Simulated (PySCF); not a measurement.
# C6H6N6Ni (+3): ligand-field states

Wanted: ligand-field states for C6H6N6Ni (+3).

Programs: PySCF 2.14.0, with routines of our own; each step states its level. All values are computed. Atoms count from 0.

## 1. The starting structure

19 atoms, charge 3, states of the metal's open shell are computed; geometry from: model geometry, bond lengths from ionic radii.

## 2. Ligand-field states: state-averaged CASSCF

What the job is given:

```
{"job": {"kind": "lf", "basis": {"metal": "x2c-TZVPall", "ligand": "x2c-SVPall"}, "nevpt": true}, "charge": 3, "metal": "Ni", "open_shell": "d7"}
Ni     0.000000     0.000000     0.000000
N      1.428356    -0.824661     1.166248
C      2.241528    -1.294147     1.830201
H      3.005203    -1.735055     2.453739
N      0.000000     1.649323     1.166248
C      0.000000     2.588294     1.830201
H      0.000000     3.470110     2.453739
N     -1.428356    -0.824661     1.166248
C     -2.241528    -1.294147     1.830201
H     -3.005203    -1.735055     2.453739
N      1.428356     0.824661    -1.166248
C      2.241528     1.294147    -1.830201
H      3.005203     1.735055    -2.453739
N     -1.428356     0.824661    -1.166248
C     -2.241528     1.294147    -1.830201
H     -3.005203     1.735055    -2.453739
N     -0.000000    -1.649323    -1.166248
C     -0.000000    -2.588294    -1.830201
H     -0.000000    -3.470110    -2.453739
```

Method: state-averaged CASSCF of the metal d shell, SC-NEVPT2 on the averaged canonical orbitals, state-interaction spin-orbit coupling.

Started as:

```console
> OMP_NUM_THREADS=1 python lf_run.py task.json out
```

The driver reads the jobs from task.json and runs them one after another.

Standard output:

```text
basis functions 246, electrons 109, active (7e, 5o)
stage 1: DIIS on the effective Fock matrix, level shift 0.30
cycle   1  E = -2073.5612775062  dE = -2.074e+03  max|g| = 8.172e-01
cycle   2  E = -2074.7237175843  dE = -1.162e+00  max|g| = 3.314e-01
cycle   3  E = -2074.4251358311  dE =  2.986e-01  max|g| = 5.277e-01
cycle   4  E = -2074.7884979527  dE = -3.634e-01  max|g| = 2.667e-01
cycle   5  E = -2075.0324886755  dE = -2.440e-01  max|g| = 8.583e-02
cycle   6  E = -2075.0271007193  dE =  5.388e-03  max|g| = 1.632e-01
cycle   7  E = -2074.8692164893  dE =  1.579e-01  max|g| = 1.802e-01
cycle   8  E = -2074.8230080946  dE =  4.621e-02  max|g| = 2.056e-01
cycle   9  E = -2074.7566142873  dE =  6.639e-02  max|g| = 2.289e-01
cycle  10  E = -2074.5332666264  dE =  2.233e-01  max|g| = 3.579e-01
cycle  11  E = -2074.1761273936  dE =  3.571e-01  max|g| = 5.722e-01
cycle  12  E = -2074.2004542140  dE = -2.433e-02  max|g| = 5.794e-01
cycle  13  E = -2074.4801813713  dE = -2.797e-01  max|g| = 4.541e-01
cycle  14  E = -2074.4165113160  dE =  6.367e-02  max|g| = 5.150e-01
cycle  15  E = -2073.9542313698  dE =  4.623e-01  max|g| = 7.626e-01
stage 2: quasi-Newton rotations from the point of smallest gradient
cycle  17  E = -2075.0840921352  dE = -5.160e-02  max|g| = 5.749e-02
cycle  18  E = -2075.0841604929  dE = -6.836e-05  max|g| = 7.459e-02
cycle  19  E = -2075.0899032039  dE = -5.743e-03  max|g| = 1.194e-02
cycle  20  E = -2075.0899580330  dE = -5.483e-05  max|g| = 4.321e-03
cycle  21  E = -2075.0899735228  dE = -1.549e-05  max|g| = 8.861e-04
cycle  22  E = -2075.0899752946  dE = -1.772e-06  max|g| = 4.348e-04
cycle  23  E = -2075.0899755057  dE = -2.111e-07  max|g| = 5.304e-05
cycle  24  E = -2075.0899755099  dE = -4.216e-09  max|g| = 9.068e-06
converged average energy = -2075.0899755099

 mult deg   label        CASSCF/cm-1   NEVPT2/cm-1
   4   3   4T1g                0.0           0.0
   2   2   2Eg             10866.4        1902.8
   4   3   4T2g             9960.5       15765.5
   2   3   2T2g            20222.3       18385.2
   2   3   2T1g            20543.9       18696.1
   2   3   2T1g            26549.7       23421.0
   4   3   4T1g            27435.6       29874.0
   4   1   4A2g            21846.8       33387.4
   2   3   2T2g            31698.5       33727.6
   2   1   2A1g            29932.2       34384.0
   2   3   2T1g            34646.0       38428.5
   2   2   2Eg             37393.3       40977.0
   2   3   2T2g            41400.5       45315.3
   2   3   2T2g            50651.8       47513.9
   2   3   2T1g            42806.8       48059.8
   2   2   2Eg             44672.2       52894.4
   2   1   2A2g            55140.7       55445.8
   2   3   2T1g            55023.1       58010.2
   2   2   2Eg             81419.0       77884.6
   2   3   2T2g            81493.3       79748.6

spin-orbit levels / cm-1
      0.00  x2  4T1g 1.00
    420.34  x4  4T1g 0.96 2Eg 0.03
    943.23  x4  4T1g 0.85 2Eg 0.14
   1336.44  x2  4T1g 1.00
   3120.86  x4  2Eg 0.82 4T1g 0.18
  16331.23  x4  4T2g 0.87 2T2g 0.11
  16389.42  x2  4T2g 0.98
  16460.49  x4  4T2g 0.98
  16785.60  x2  4T2g 0.95 2T2g 0.05
  19104.41  x4  2T1g 0.48 2T2g 0.41 4T2g 0.10
  19695.74  x2  2T2g 0.95 4T2g 0.05
  19715.50  x4  2T1g 0.50 2T2g 0.46 4T2g 0.04
  19960.61  x2  2T1g 0.98
  23936.80  x4  2T1g 0.97
  24577.33  x2  2T1g 0.98
  30360.16  x2  4T1g 0.99
  30385.48  x4  4T1g 1.00
  31069.29  x4  4T1g 0.97
  31321.74  x2  4T1g 0.99
  33845.70  x4  4A2g 0.68 2T2g 0.31
```

Wall time 35 s (1 thread of AMD EPYC 7R43, shared host); peak memory 0.72 GiB.

From this job:

```csv
quantity,value
spin-orbit constant ζ,688 cm⁻¹
```

Powder susceptibility:

```
T (K)  χT (cm³ K/mol)  μ(eff)
    2           1.773    3.77
    5           1.797    3.79
   10           1.835    3.83
   20           1.912    3.91
   30           1.989    3.99
   50           2.144    4.14
   75           2.335    4.32
  100           2.520    4.49
  150           2.834    4.76
  200           3.047    4.94
  250           3.173    5.04
  300           3.239    5.09
```

## 3. Ligand-field states: state-averaged CASSCF (polar angle and twist at [50, 60]°)

What the job is given:

```
{"job": {"kind": "lf", "basis": {"metal": "x2c-TZVPall", "ligand": "x2c-SVPall"}, "nevpt": true, "reuse": true}, "charge": 3, "metal": "Ni", "open_shell": "d7"}
Ni     0.000000     0.000000     0.000000
N      1.340096    -0.773705     1.298431
C      2.103022    -1.214180     2.037637
H      2.819509    -1.627844     2.731847
N      0.000000     1.547410     1.298431
C      0.000000     2.428361     2.037637
H      0.000000     3.255689     2.731847
N     -1.340096    -0.773705     1.298431
C     -2.103022    -1.214180     2.037637
H     -2.819509    -1.627844     2.731847
N      1.340096     0.773705    -1.298431
C      2.103022     1.214180    -2.037637
H      2.819509     1.627844    -2.731847
N     -1.340096     0.773705    -1.298431
C     -2.103022     1.214180    -2.037637
H     -2.819509     1.627844    -2.731847
N     -0.000000    -1.547410    -1.298431
C     -0.000000    -2.428361    -2.037637
H     -0.000000    -3.255689    -2.731847
```

Method: state-averaged CASSCF of the metal d shell, SC-NEVPT2 on the averaged canonical orbitals, state-interaction spin-orbit coupling.

Standard output:

```text
basis functions 246, electrons 109, active (7e, 5o)
start from the orbitals of the previous structure
stage 1: DIIS on the effective Fock matrix, level shift 0.30
cycle   1  E = -2068.7638127144  dE = -2.069e+03  max|g| = 2.025e+00
cycle   2  E = -2074.4568744532  dE = -5.693e+00  max|g| = 8.586e-01
cycle   3  E = -2074.8434795682  dE = -3.866e-01  max|g| = 2.610e-01
cycle   4  E = -2075.0010081263  dE = -1.575e-01  max|g| = 2.807e-01
cycle   5  E = -2074.8873606182  dE =  1.136e-01  max|g| = 2.080e-01
cycle   6  E = -2074.9363891466  dE = -4.903e-02  max|g| = 1.488e-01
cycle   7  E = -2075.0416996805  dE = -1.053e-01  max|g| = 1.081e-01
cycle   8  E = -2075.0227557060  dE =  1.894e-02  max|g| = 8.628e-02
cycle   9  E = -2075.0277001045  dE = -4.944e-03  max|g| = 7.417e-02
cycle  10  E = -2075.0452274618  dE = -1.753e-02  max|g| = 7.770e-02
cycle  11  E = -2075.0046233128  dE =  4.060e-02  max|g| = 1.449e-01
cycle  12  E = -2074.9198673831  dE =  8.476e-02  max|g| = 2.362e-01
cycle  13  E = -2074.7656236971  dE =  1.542e-01  max|g| = 3.306e-01
cycle  14  E = -2074.3373209224  dE =  4.283e-01  max|g| = 4.880e-01
cycle  15  E = -2073.5458192073  dE =  7.915e-01  max|g| = 9.233e-01
stage 2: quasi-Newton rotations from the point of smallest gradient
cycle  17  E = -2075.0733036566  dE = -4.560e-02  max|g| = 3.292e-02
cycle  18  E = -2075.0767528566  dE = -3.449e-03  max|g| = 1.435e-02
cycle  19  E = -2075.0771864828  dE = -4.336e-04  max|g| = 1.037e-02
cycle  20  E = -2075.0772534571  dE = -6.697e-05  max|g| = 3.004e-03
cycle  21  E = -2075.0772670999  dE = -1.364e-05  max|g| = 2.911e-04
cycle  22  E = -2075.0772673463  dE = -2.464e-07  max|g| = 2.342e-04
cycle  23  E = -2075.0772674889  dE = -1.426e-07  max|g| = 4.843e-05
cycle  24  E = -2075.0772674979  dE = -8.964e-09  max|g| = 1.649e-05
cycle  25  E = -2075.0772674991  dE = -1.209e-09  max|g| = 4.817e-06
converged average energy = -2075.0772674991

 mult deg   label        CASSCF/cm-1   NEVPT2/cm-1
   4   2   4Eg                 0.0           0.0
   4   1   4A2g              724.2         799.2
   2   2   2Eg             11125.4        2044.9
   4   1   4A1g             9927.3       15857.0
   4   2   4Eg             10283.9       16221.2
   2   1   2A1g            20152.9       18303.6
   2   2   2Eg             20467.0       18676.6
   2   1   2A2g            20864.2       18958.1
   2   2   2Eg             20757.6       18962.8
   2   2   2Eg             26533.4       23470.1
   2   1   2A2g            26843.8       23824.2
   4   1   4A2g            27093.6       30554.2
   4   2   4Eg             28154.7       30784.9
   4   1   4A2g            21528.9       32264.4
   2   2   2Eg             31593.1       33614.3
   2   1   2A1g            30111.6       34655.5
   2   1   2A1g            32473.9       34973.5
   2   2   2Eg             34964.3       38682.4
   2   1   2A2g            34660.7       38727.1
   2   2   2Eg             37632.6       41381.6
   2   1   2A1g            41754.1       45446.5
   2   2   2Eg             41429.9       45575.7
   2   1   2A2g            41758.0       46593.4
   2   2   2Eg             50714.5       47872.3
   2   1   2A1g            51378.0       48573.8
   2   2   2Eg             43296.6       48775.0
   2   2   2Eg             45050.6       53391.3
   2   1   2A2g            55253.8       55879.0
   2   2   2Eg             54774.4       57716.9
   2   1   2A2g            56274.6       59646.0
   2   2   2Eg             80799.4       77675.3
   2   1   2A1g            80331.7       78541.0
   2   2   2Eg             83266.6       81581.5

spin-orbit levels / cm-1
      0.00  x2  4Eg 0.90 4A2g 0.10
    288.79  x2  4Eg 0.93 2Eg 0.04
    574.24  x2  4Eg 0.83 4A2g 0.12 2Eg 0.05
    968.45  x2  4Eg 0.80 2Eg 0.12 4A2g 0.08
   1256.28  x2  4A2g 0.73 2Eg 0.17 4Eg 0.10
   1620.35  x2  4A2g 0.72 4Eg 0.24 2Eg 0.04
   3091.50  x2  2Eg 0.80 4Eg 0.13 4A2g 0.07
   3212.56  x2  2Eg 0.78 4A2g 0.14 4Eg 0.07
  16329.46  x2  4A1g 0.87 2Eg 0.09 4Eg 0.03
  16422.13  x2  4A1g 0.84 4Eg 0.11
  16622.20  x2  4Eg 0.86 2A1g 0.07 4A1g 0.03
  16705.00  x2  4Eg 0.92 4A1g 0.03
  16707.03  x2  4Eg 0.90 4A1g 0.05
  17032.05  x2  4Eg 0.88 4A1g 0.06
  19132.18  x2  2A1g 0.50 2A2g 0.23 4Eg 0.14
  19164.06  x2  2Eg 0.57 2Eg 0.33 4A1g 0.05
  19713.14  x2  2A2g 0.39 2A1g 0.34 2Eg 0.24
  19816.72  x2  2Eg 0.93
  19853.32  x2  2Eg 0.64 2Eg 0.32
  20078.64  x2  2Eg 0.61 2A2g 0.36
  23932.11  x2  2Eg 0.97
  23975.65  x2  2Eg 0.64 2A2g 0.34
  24657.92  x2  2A2g 0.64 2Eg 0.34
  30985.60  x2  4A2g 0.72 4Eg 0.27
  31056.63  x2  4A2g 0.54 4Eg 0.46
  31127.07  x2  4Eg 0.98
  31627.39  x2  4Eg 0.51 4A2g 0.44
  31761.60  x2  4Eg 0.86 4A2g 0.10
  31999.69  x2  4Eg 0.82 4A2g 0.16
  32807.36  x2  4A2g 0.87 2Eg 0.10
```

Wall time 32 s (1 thread of AMD EPYC 7R43, shared host); peak memory 0.68 GiB.

Key values:

```
             quantity     value
spin-orbit constant ζ  688 cm⁻¹
```

Powder susceptibility:

```csv
T (K),χT (cm³ K/mol),μ(eff)
2,2.070,4.07
20,2.200,4.19
100,2.741,4.68
300,3.201,5.06
```

## 4. Ligand-field states: state-averaged CASSCF (polar angle and twist at [59, 60]°)

What the job is given:

```
{"job": {"kind": "lf", "basis": {"metal": "x2c-TZVPall", "ligand": "x2c-SVPall"}, "nevpt": true, "reuse": true}, "charge": 3, "metal": "Ni", "open_shell": "d7"}
Ni     0.000000     0.000000     0.000000
N      1.499504    -0.865739     1.040377
C      2.353182    -1.358610     1.632671
H      3.154897    -1.821481     2.188912
N      0.000000     1.731478     1.040377
C      0.000000     2.717220     1.632671
H      0.000000     3.642961     2.188912
N     -1.499504    -0.865739     1.040377
C     -2.353182    -1.358610     1.632671
H     -3.154897    -1.821481     2.188912
N      1.499504     0.865739    -1.040377
C      2.353182     1.358610    -1.632671
H      3.154897     1.821481    -2.188912
N     -1.499504     0.865739    -1.040377
C     -2.353182     1.358610    -1.632671
H     -3.154897     1.821481    -2.188912
N     -0.000000    -1.731478    -1.040377
C     -0.000000    -2.717220    -1.632671
H     -0.000000    -3.642961    -2.188912
```

Method: state-averaged CASSCF of the metal d shell, SC-NEVPT2 on the averaged canonical orbitals, state-interaction spin-orbit coupling.

Standard output:

```text
basis functions 246, electrons 109, active (7e, 5o)
start from the orbitals of the previous structure
stage 1: DIIS on the effective Fock matrix, level shift 0.30
cycle   1  E = -2061.7290436149  dE = -2.062e+03  max|g| = 2.500e+00
cycle   2  E = -2073.6604921781  dE = -1.193e+01  max|g| = 9.997e-01
cycle   3  E = -2074.8347252265  dE = -1.174e+00  max|g| = 3.645e-01
cycle   4  E = -2074.6865367234  dE =  1.482e-01  max|g| = 3.222e-01
cycle   5  E = -2074.7926640447  dE = -1.061e-01  max|g| = 2.550e-01
cycle   6  E = -2075.0003255610  dE = -2.077e-01  max|g| = 1.076e-01
cycle   7  E = -2075.0290620348  dE = -2.874e-02  max|g| = 9.326e-02
cycle   8  E = -2075.0293034503  dE = -2.414e-04  max|g| = 8.678e-02
cycle   9  E = -2075.0132755560  dE =  1.603e-02  max|g| = 1.202e-01
cycle  10  E = -2074.9942816268  dE =  1.899e-02  max|g| = 1.369e-01
cycle  11  E = -2074.9121706012  dE =  8.211e-02  max|g| = 2.288e-01
cycle  12  E = -2074.9955039346  dE = -8.333e-02  max|g| = 1.141e-01
cycle  13  E = -2074.8588788669  dE =  1.366e-01  max|g| = 2.426e-01
cycle  14  E = -2074.6276638637  dE =  2.312e-01  max|g| = 3.534e-01
cycle  15  E = -2074.2932675660  dE =  3.344e-01  max|g| = 6.073e-01
stage 2: quasi-Newton rotations from the point of smallest gradient
cycle  17  E = -2075.0764021582  dE = -4.710e-02  max|g| = 2.728e-02
cycle  18  E = -2075.0796267557  dE = -3.225e-03  max|g| = 2.705e-02
cycle  19  E = -2075.0802657900  dE = -6.390e-04  max|g| = 1.504e-02
cycle  20  E = -2075.0804442222  dE = -1.784e-04  max|g| = 1.028e-03
cycle  21  E = -2075.0804507480  dE = -6.526e-06  max|g| = 5.343e-04
cycle  22  E = -2075.0804514225  dE = -6.745e-07  max|g| = 3.413e-04
cycle  23  E = -2075.0804517342  dE = -3.116e-07  max|g| = 5.527e-05
cycle  24  E = -2075.0804517491  dE = -1.499e-08  max|g| = 1.827e-05
cycle  25  E = -2075.0804517512  dE = -2.056e-09  max|g| = 5.512e-06
converged average energy = -2075.0804517512

 mult deg   label        CASSCF/cm-1   NEVPT2/cm-1
   4   1   4A2g                0.0           0.0
   4   2   4Eg               775.0         863.6
   2   2   2Eg             11407.8        2403.3
   4   2   4Eg             10356.3       16296.1
   4   1   4A1g            10648.9       16590.6
   2   2   2Eg             20527.0       18728.8
   2   1   2A2g            20899.6       19155.7
   2   1   2A1g            20929.7       19197.9
   2   2   2Eg             21151.5       19326.3
   2   1   2A2g            26902.1       23826.4
   2   2   2Eg             26950.2       23962.8
   4   2   4Eg             27434.6       29946.6
   4   1   4A2g            29251.9       32538.9
   4   1   4A2g            21948.7       33095.8
   2   1   2A1g            31607.6       33581.7
   2   1   2A1g            30346.3       34719.3
   2   2   2Eg             32474.3       34873.2
   2   2   2Eg             35085.8       38978.2
   2   1   2A2g            35364.5       39107.6
   2   2   2Eg             37879.3       41628.0
   2   2   2Eg             41840.6       45688.9
   2   1   2A1g            41636.2       45909.6
   2   1   2A1g            50707.4       47581.2
   2   2   2Eg             42639.2       47660.1
   2   2   2Eg             51514.7       48931.1
   2   1   2A2g            44273.5       50202.2
   2   2   2Eg             45193.9       53364.5
   2   1   2A2g            54483.7       56692.8
   2   1   2A2g            55842.7       56874.9
   2   2   2Eg             55955.9       59268.8
   2   2   2Eg             80549.7       77880.1
   2   2   2Eg             82741.7       80391.4
   2   1   2A1g            83318.5       81961.9

spin-orbit levels / cm-1
      0.00  x2  4A2g 0.70 4Eg 0.29
    178.88  x2  4A2g 0.89 4Eg 0.08 2Eg 0.03
    888.09  x2  4Eg 0.94 2Eg 0.05
   1165.29  x2  4Eg 0.69 4A2g 0.18 2Eg 0.13
   1224.91  x2  4Eg 0.78 2Eg 0.16 4A2g 0.05
   1633.04  x2  4Eg 0.89 4A2g 0.09
   3194.84  x2  2Eg 0.80 4Eg 0.14 4A2g 0.06
   3304.99  x2  2Eg 0.80 4Eg 0.18
  16464.62  x2  4Eg 0.86 2A1g 0.07 2Eg 0.05
  16520.75  x2  4Eg 0.86 2Eg 0.09 4A1g 0.04
  16593.57  x2  4Eg 0.80 4A1g 0.18
  16644.53  x2  4Eg 0.89 4A1g 0.09
  16805.60  x2  4A1g 0.86 4Eg 0.07 2Eg 0.05
  17074.11  x2  4A1g 0.67 4Eg 0.28 2Eg 0.04
  19172.52  x2  2Eg 0.39 2A2g 0.29 2A1g 0.10
  19245.00  x2  2Eg 0.52 2Eg 0.34 4A1g 0.07
  19766.20  x2  2Eg 0.47 2A2g 0.41 2Eg 0.07
  19843.07  x2  2Eg 0.63 2Eg 0.33
  19988.48  x2  2A1g 0.76 2A2g 0.14 2Eg 0.04
  20160.21  x2  2Eg 0.81 2A2g 0.13 2A1g 0.04
  24017.61  x2  2A2g 0.77 2Eg 0.19
  24079.45  x2  2Eg 0.97
  24680.50  x2  2Eg 0.79 2A2g 0.20
  30061.16  x2  4Eg 1.00
  30315.25  x2  4Eg 0.97
  30519.60  x2  4Eg 0.96
  30791.18  x2  4Eg 0.97
  32982.12  x2  4A2g 0.90 4A2g 0.04 2Eg 0.03
  33041.78  x2  4A2g 0.91 4Eg 0.03
  33217.36  x2  4A2g 0.72 2A1g 0.22 4A2g 0.04
```

Run time: 31 s. Hardware: 1 thread of AMD EPYC 7R43, shared host; peak memory 0.67 GiB.

Key values:

| quantity | value |
| --- | --- |
| spin-orbit constant ζ | 688 cm⁻¹ |

Powder susceptibility:

```csv
T (K),χT (cm³ K/mol),μ(eff)
2,1.812,3.81
20,2.007,4.01
100,2.680,4.63
300,3.031,4.92
```

(Part 1 of 3 ends here.)
